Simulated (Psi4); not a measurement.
**GeH2 (SMILES [GeH2]): TPSSh/def2-TZVPPD**

Aim: the vertical ionisation energy of GeH2 at TPSSh/def2-TZVPPD, from 2 runs. 

The calculation is run with Psi4 1.11.

## (1) The structure to begin with

GeH2: 3 atoms, total charge 0, spin state singlet. As SMILES, `[GeH2]`. The coordinates come from a PBE0-D4/def2-TZVP relaxation.

Bond lengths: Ge1–H2 1.595 Å, Ge1–H3 1.594 Å. Angles: H2–Ge1–H3 90.6°.

## (2) The energy at TPSSh/def2-TZVPPD

File geh2.in:

```
memory 1600 MB

molecule {
  0 1
  Ge    -0.570100     0.405100    -0.263700
  H      0.783000     0.743600     0.509000
  H     -0.212900    -1.148700    -0.245300
  symmetry c1
}

set basis def2-TZVPPD
set puream true
set e_convergence 1e-09
set d_convergence 1e-08
set scf_type pk
set dft_radial_points 99
set dft_spherical_points 590

energy_value, wavefunction = energy('tpssh', return_wfn=True)
oeprop(wavefunction, 'MAYER_INDICES', 'DIPOLE', 'LOWDIN_CHARGES')
print_variables()
```

Run with:

```sh
psi4 -n 1 geh2.in geh2.out
```

geh2.out:

```text
[...]
  Running in c1 symmetry.
[...]
  Nuclear repulsion =   21.473702028079785
[...]
  Multiplicity = 1
[...]
  Nalpha       = 17
  Nbeta        = 17
[...]
    Number of basis functions: 88
[...]
   @RKS iter   1: -2076.55541446900497   -1.77783e+00   3.52183e-02 DIIS/ADIIS
[...]
   @RKS iter  10: -2078.11047684854293   -4.09273e-12   1.83426e-09 DIIS
[...]
    Orbital Energies [Eh]
    ---------------------
    Doubly Occupied:
       1A   -398.474902     2A    -49.588204     3A    -44.083239
       4A    -44.078895     5A    -44.077905     6A     -6.154507
       7A     -4.329867     8A     -4.316500     9A     -4.313210
      10A     -1.161286    11A     -1.157981    12A     -1.155284
      13A     -1.146582    14A     -1.144434    15A     -0.501437
      16A     -0.303811    17A     -0.235534
[...]
  @RKS Final Energy: -2078.11047684854293
   => Energetics <=
    Nuclear Repulsion Energy =             21.4737020280797850
    One-Electron Energy =               -2938.0256359035684000
    Two-Electron Energy =                 910.3175565564505405
    DFT Exchange-Correlation Energy =     -71.8760995295050691
    Empirical Dispersion Energy =           0.0000000000000000
    VV10 Nonlocal Energy =                  0.0000000000000000
    Total Energy =                      -2078.1104768485429304
[...]
 Multipole Moments:
 ------------------------------------------------------------------------------------
     Multipole            Electronic (a.u.)      Nuclear  (a.u.)        Total (a.u.)
 ------------------------------------------------------------------------------------
 L = 1.  Multiply by 2.5417464519 to convert [e a0] to [Debye]
 Dipole X            :         -2.0115950            1.9501117           -0.0614832
 Dipole Y            :          1.3062977           -1.2664574            0.0398403
 Dipole Z            :         -0.0000000           -0.0000000           -0.0000000
 Magnitude           :                                                    0.0732628
[...]
```

Run time: 11 s. Hardware: 1 thread of Intel Xeon 6975P-C (Granite Rapids), shared host; peak memory 0.85 GiB.

## (3) The doublet cation

File input.in:

```
memory 1600 mb

molecule geom {
  1 2
  Ge
  H 1 1.59453
  H 1 1.594436 2 90.64041
  units angstrom
  symmetry c1
  no_reorient
  no_com
}

set basis def2-TZVPPD
set reference uks
set puream true
set e_convergence 1e-09
set d_convergence 1e-08
set scf_type pk
set dft_radial_points 99
set dft_spherical_points 590
set maxiter 200

E, wfn = energy("tpssh", return_wfn=True)
oeprop(wfn, "LOWDIN_CHARGES", "QUADRUPOLE", "MULLIKEN_CHARGES", title="TPSSH")
```

Run with:

```sh
psi4 -i input.in -o input.out -n 1
```

input.out:

```text
[...]
  Running in c1 symmetry.
[...]
  Nuclear repulsion =   21.473701843608630
[...]
  Multiplicity = 2
[...]
  Nalpha       = 17
  Nbeta        = 16
[...]
    Number of basis functions: 88
[...]
   @UKS iter   1: -2076.44106094734798   -1.66348e+00   3.38338e-02 ADIIS/DIIS
[...]
   @UKS iter  11: -2077.76500607182152   -3.63798e-12   2.34185e-09 DIIS
[...]
   @S^2 Observed:                7.549921690E-01
[...]
    Orbital Energies [Eh]
    ---------------------
    Alpha Occupied:
       1A   -398.807421     2A    -49.917640     3A    -44.412932
       4A    -44.409441     5A    -44.407475     6A     -6.484633
       7A     -4.659382     8A     -4.648065     9A     -4.642738
      10A     -1.490909    11A     -1.488495    12A     -1.484106
      13A     -1.477366    14A     -1.474918    15A     -0.804318
      16A     -0.591234    17A     -0.553459
    Alpha Virtual:
      18A     -0.399525    19A     -0.242669    20A     -0.197896
      21A     -0.134374    22A     -0.119609    23A     -0.111624
      24A     -0.105379    25A     -0.064902    26A     -0.059770
[...]
  @UKS Final Energy: -2077.76500607182152
   => Energetics <=
    Nuclear Repulsion Energy =             21.4737018436086302
    One-Electron Energy =               -2927.0727530282938460
    Two-Electron Energy =                 899.4696303817552234
    DFT Exchange-Correlation Energy =     -71.6355852688913473
    Empirical Dispersion Energy =           0.0000000000000000
    VV10 Nonlocal Energy =                  0.0000000000000000
    Total Energy =                      -2077.7650060718215173
[...]
 Multipole Moments:
 ------------------------------------------------------------------------------------
     Multipole            Electronic (a.u.)      Nuclear  (a.u.)        Total (a.u.)
 ------------------------------------------------------------------------------------
 L = 1.  Multiply by 2.5417464519 to convert [e a0] to [Debye]
 Dipole X            :          1.6213003           -1.6533240           -0.0320237
 Dipole Y            :          1.6033834           -1.6350444           -0.0316610
 Dipole Z            :         -0.0000000            0.0000000           -0.0000000
 Magnitude           :                                                    0.0450326
 L = 2.  Multiply by 1.3450342976 to convert [e a0^2] to [Debye ang]
 Quadrupole XX       :        -19.5341102            8.8907368          -10.6433734
 Quadrupole XY       :          0.7033419           -0.2859844            0.4173575
[...]
  Mulliken Charges: (a.u.)
   Center  Symbol    Alpha    Beta     Spin     Total
       1    GE    15.89947 15.25352  0.64594  0.84701
       2     H     0.55028  0.37322  0.17705  0.07650
       3     H     0.55025  0.37325  0.17700  0.07649
   Total alpha = 17.00000, Total beta = 16.00000, Total charge =  1.00000
  Lowdin Charges: (a.u.)
   Center  Symbol    Alpha    Beta     Spin     Total
       1    GE    15.69008 14.97901  0.71107  1.33091
       2     H     0.65495  0.51047  0.14448 -0.16543
       3     H     0.65497  0.51052  0.14445 -0.16549
[...]
```

It took 18 s on 1 thread of Intel Xeon 6975P-C (Granite Rapids), shared host; peak memory 0.86 GiB.

## (4) Outcome

At TPSSh/def2-TZVPPD:

```
                                          quantity           value
                        singlet GeH2: total energy  -2078.11048 Eh
                       singlet GeH2: dipole moment          0.19 D
                         singlet GeH2: HOMO energy        -6.41 eV
                         singlet GeH2: LUMO energy        -3.45 eV
                       singlet GeH2: HOMO–LUMO gap         2.96 eV
                      doublet cation: total energy  -2077.76501 Eh
doublet cation: HOMO energy (highest over α and β)       -15.06 eV
 doublet cation: LUMO energy (lowest over α and β)       -12.39 eV
                              doublet cation: ⟨S²⟩           0.755
vertical ionisation energy (to the doublet cation)        9.401 eV
```

What this shows: The vertical ionisation energy comes to 9.40 eV (907 kJ/mol). The negative HOMO energy of the first species, 6.41 eV, lies 2.99 eV below that difference.
